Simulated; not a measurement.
# Na4Pd: what a guessed cell relaxes into, part 2 of 2

The task: take a trial cell of Na4Pd to zero force and stress.

DFT PBE, scalar-relativistic, plane waves, PAW. Earlier steps stand in the parts before.

## 4. Spin check on a coarse mesh

The input, input.yaml:

```yaml
crystal:
  lattice:
    - [5.5621636396, 0.0, 0.0]
    - [0.0, 5.5621636396, 0.0]
    - [0.0, 0.0, 5.5621636396]
  atoms:
    - { symbol: Na, position: [0.5, 0.0, 0.0] }
    - { symbol: Na, position: [0.0, 0.5, 0.0] }
    - { symbol: Na, position: [0.0, 0.0, 0.5] }
    - { symbol: Na, position: [0.5, 0.5, 0.5] }
    - { symbol: Pd, position: [0.0, 0.0, 0.0], spin: 1.0 }
basis:
  ecutwfc: 420
kpoints:
  mp_grid: { grid: [4, 4, 4] }
hamiltonian:
  xc: pbe
scf:
  occupations: { method: gaussian, width: 0.1 }
  lower_state_search: "off"
output:
  forces: true
  stress: true
  eigenvalues: true
  populations: true
magnetization:
  spin_polarized: true
```

On the command line:

```console
$ dft run input.yaml --threads 1 --pin off --max-ram 2048MiB --backend cpu --events-out ev --progress --plain --runs-dir out
```

Log, cut to the lines that bear on the results:

```text
[...]
SCF converged after 16 iterations
Magnetization: 0.0000 μB (27.0000 up, 27.0000 down)
Absolute magnetization: 0.0000 μB (∫|ρ↑−ρ↓|, with the PAW one-centre terms)
Spin contamination: 0.0000 ħ² per cell (⟨S²⟩ above its minimum at these occupations)
Per-site moments (μB) at R_I (Å): [(-2.042579361975266e-7, 1.1471962506675), (-2.0425793610393672e-7, 1.1471962506675), (-2.042579361949204e-7, 1.1471962506675), (4.3430439021694294e-6, 1.6223804963975432), (3.051553723930584e-6, 1.1471962506675)]
Free energy (F): -12918.174602 eV
[...]
E sigma→0 (E₀):  -12918.165818 eV
Entropy (-TS):   -0.017568 eV (-3.514 meV/atom)
Fermi energy:    2.709520 eV
[...]
--- Forces (eV/Å), atoms counted from 1 ---
  atom   1  Na     0.00000000    -0.00000000     0.00000000
  atom   2  Na     0.00000000    -0.00000000     0.00000000
  atom   3  Na     0.00000000    -0.00000000    -0.00000000
  atom   4  Na     0.00000000    -0.00000000     0.00000000
  atom   5  Pd    -0.00000000    -0.00000000     0.00000000
[...]
--- Stress (GPa, compression-positive) ---
        0.065608       0.000000       0.000000
        0.000000       0.065608       0.000000
        0.000000       0.000000       0.065608
  P = ⅓ Tr σ = 0.0656 GPa (0.656 kbar)
--- Band table (eV; the first three rows and the last of 20) ---
[...]
--- Löwdin populations: 5 sites ---
  site symbol       q [e]    m [muB]
     0     Na      8.9391    -0.0000
     1     Na      8.9391    -0.0000
     2     Na      8.9391    -0.0000
     3     Na      8.8800     0.0000
     4     Pd     17.8454     0.0000
  spilling = 0.008468 (of n_electrons = 54.000000)
```

It took 9.2 s on 1 thread of Arm Neoverse V2, shared host; peak memory 0.41 GiB.

Site by site:

```csv
atom,Löwdin electrons
Na1,8.94
Na2,8.94
Na3,8.94
Na4,8.88
Pd5,17.85
```

The Löwdin counts miss 0.46 of the 54 electrons, which the atomic orbitals do not span, so they are no charges.

The same cell is solved with trial moments on Pd. The largest site moment that stays is 0.00 μB and the cell's total 0.00 μB. The workflow keeps spin only above 0.25 μB on a site, so the next run goes without spin.

## 5. Relaxation on the finer mesh

The end of the coarse run is made exact in the group found at a tolerance of 0.06 Å and reduced to its primitive cell.

The input, input.yaml:

```yaml
crystal:
  lattice:
    - [5.5621636396, 0.0, 0.0]
    - [0.0, 5.5621636396, 0.0]
    - [0.0, 0.0, 5.5621636396]
  atoms:
    - { symbol: Na, position: [0.5, 0.0, 0.0] }
    - { symbol: Na, position: [0.0, 0.5, 0.0] }
    - { symbol: Na, position: [0.0, 0.0, 0.5] }
    - { symbol: Na, position: [0.5, 0.5, 0.5] }
    - { symbol: Pd, position: [0.0, 0.0, 0.0] }
basis:
  ecutwfc: 420
kpoints:
  mp_grid: { grid: [8, 8, 8] }
hamiltonian:
  xc: pbe
scf:
  occupations: { method: gaussian, width: 0.1 }
output:
  forces: true
  stress: true
  eigenvalues: true
relax:
  adjacent_minimum: "off"
  f_tol: 0.01
  max_steps: 80
  cell: { stress_tol: 0.05 }
```

On the command line:

```console
$ dft run input.yaml --threads 1 --pin off --max-ram 2048MiB --backend cpu --events-out ev --progress --plain --runs-dir out
```

Log, cut to the lines that bear on the results:

```text
Warning: RAYON_NUM_THREADS=1 ignored (pool sized by the plan → 1); use --threads N
[...]
[... 4 set-up lines as earlier in the session ...]
[...]
Crystal: 5 atoms, lattice volume = 172.080 Å³
Basis set: ecut = 420 eV, 3407 PW (Γ), exchange–correlation on 80×80×80 points (8 copies of the dense FFT grid, shifted against one another)
Bands: 33, of which v1, the nominal top of the filled ones, is band 27 counted from 1 (26 counted from 0)
[... 1 set-up line as earlier in the session ...]
Space group: Pm-3m (ITA 221), of the structure as read, at distance tolerance 5.6e-5 Å
k-points: 35 of 512
[...]
SCF iter   1: F=—  HF=-12918.235923 eV  |F-HF|=—  |Δ(HF+E_count)|=         —  Δρ=3.12e-3  dr2=3.43e-2  ethr=1.77e-3  ⟨swp⟩=6.1  Hψ=4475  notcnv=0
[...]
  atom   4  Na    -0.00000000     0.00000000     0.00000000
  atom   5  Pd     0.00000000     0.00000000     0.00000000
[...]
--- Stress (GPa, compression-positive) ---
        0.013443       0.000000       0.000000
        0.000000       0.013443       0.000000
        0.000000       0.000000       0.013443
  P = ⅓ Tr σ = 0.0134 GPa (0.134 kbar)
--- Band table (eV; the first three rows and the last of 35) ---
[...]
--- Relaxed structure (1 steps of the walk, 1 accepted, 1 SCFs on fresh bases) ---
  F+E_penalty+E_count = -12918.22742466 eV   max|allowed force component| = 1.968e-28 eV/Å   (the final SCF, on the basis selected at the relaxed cell)
  cell:  # Å, volume = 172.0804 Å³
    - [5.5621636396, 0.0, 0.0]
    - [0.0, 5.5621636396, 0.0]
    - [0.0, 0.0, 5.5621636396]
  atoms:
    - { symbol: Na, position: [0.5000000000000001, 0.0, 0.0] }
    - { symbol: Na, position: [0.0, 0.5000000000000001, 0.0] }
    - { symbol: Na, position: [0.0, 0.0, 0.5000000000000001] }
    - { symbol: Na, position: [0.5000000000000001, 0.5000000000000001, 0.5000000000000001] }
    - { symbol: Pd, position: [0.0, 0.0, 0.0] }
```

It took 18 s on 1 thread of Arm Neoverse V2, shared host; peak memory 0.46 GiB.

Step by step:

```csv
step,E - E(step 1) (eV/cell),largest force component (eV/Å),pressure (GPa),volume (Å³)
1,0.0000,0.0000,0.01,172.08
2,0.0000,0.0000,0.01,172.08
```

Step 1 is the start. Step 2 repeats the geometry before it on a plane-wave basis chosen anew for that cell, so its energy need not be comparable with the rows above.

|  | before | after | change |
| --- | --- | --- | --- |
| a (Å) | 5.562 | 5.562 | 0.0 % |
| b (Å) | 5.562 | 5.562 | 0.0 % |
| c (Å) | 5.562 | 5.562 | 0.0 % |
| volume (Å³/atom) | 34.42 | 34.42 | 0.0 % |
| shortest distance (Å) | 2.781 | 2.781 | 0.0 % |
| space group (0.01 Å) | Pm-3m | Pm-3m | same |

Forces and stress were held to the start's 48 operations: a distortion of lower symmetry was not tested.

## 6. Summary of results

What follows sums up all 2 parts. Changes of volume or cell count from the first structure of part 1.

| quantity | value |
| --- | --- |
| symmetry at the end (tolerance 0.05 Å) | space group Pm-3m (No. 221) |
| conventional cell | a = 5.562 Å, b = 5.562 Å, c = 5.562 Å, α = 90.00°, β = 90.00°, γ = 90.00° |
| volume | 34.42 Å³/atom |
| energy over the elements | +0.06 eV/atom |
| gap on the mesh | none (metal) |

In words: The space group Pm-3m (No. 221) is kept, and the volume per atom grows by 63.4 % from the first guess. With a positive formation energy it can't be a ground state. No finished test with a distortion of lower symmetry is shown, so the end may be a saddle point. Other magnetic orders were not searched.
